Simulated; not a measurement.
Predict the output of the script below (the Python package of the program (0.2.0)).

`ip.py`:
```python
"""Vertical ionisation energy of CH3F2Ge."""

import dft as az


def energy(molecule, charge=0, unpaired=0):
    calc = (
        molecule.calculation()
        .basis(gaussian="def2-SVPD")
        .functional("pbe")
    )
    if charge:
        calc = calc.charge(charge)
    if unpaired:
        calc = calc.spin("collinear", total=unpaired)
    report = calc.run().report
    if report["published_state_doubts"]:
        print("  doubts:", report["published_state_doubts"])
    return report["free_energy_ev"]

GEOMETRY = """
C    -0.24320    0.75000   -0.19740
Ge   -0.06630   -0.96370    0.59390
F     1.50070   -1.06590    1.30520
F    -0.15330   -2.18490   -0.64630
H    -1.29760    0.85560   -0.68530
H    -0.18710    1.59150    0.57060
H     0.50790    0.94930   -0.98650
"""

molecule = az.Crystal.molecule()
for line in GEOMETRY.strip().splitlines():
    symbol, *xyz = line.split()
    molecule = molecule.atom(symbol, [float(v) for v in xyz])

# total-energy differences at one geometry
parent = energy(molecule, 0, 1)
cation = energy(molecule, 1, 0)
print(f"E(N)   = {parent:.5f} eV")
print(f"E(N-1) = {cation:.5f} eV  (0 unpaired)")
print(f"vertical ionisation energy {cation - parent:.3f} eV")
other = energy(molecule, 1, 2)
print(f"to the state with 2 unpaired electrons: {other - parent:.3f} eV")
```

```console
$ python ip.py
E(N)   = -63012.24323 eV
E(N-1) = -63003.15515 eV  (0 unpaired)
vertical ionisation energy 9.088 eV
to the state with 2 unpaired electrons: 12.297 eV
```

What to keep in mind:
- Total energies depend on the basis set; only differences at equal settings carry meaning.
- The geometry is a force-field or estimated start, not a minimum of this method, and the basis set is short of its limit. All parts are taken at fixed geometry, without zero-point energy. At an unrelaxed start these energies can be a whole eV from those at the minimum, and a small affinity can change sign.
- The run takes the species as open-shell (spin multiplicity 2), which needn't be its ground state.
- Only the spin states typed were run; another state of an ion can lie lower, by up to an eV or two.
- It ran for 22 s on 1 thread of Arm Neoverse V1, with other jobs on the host, peak memory 0.3 GiB.
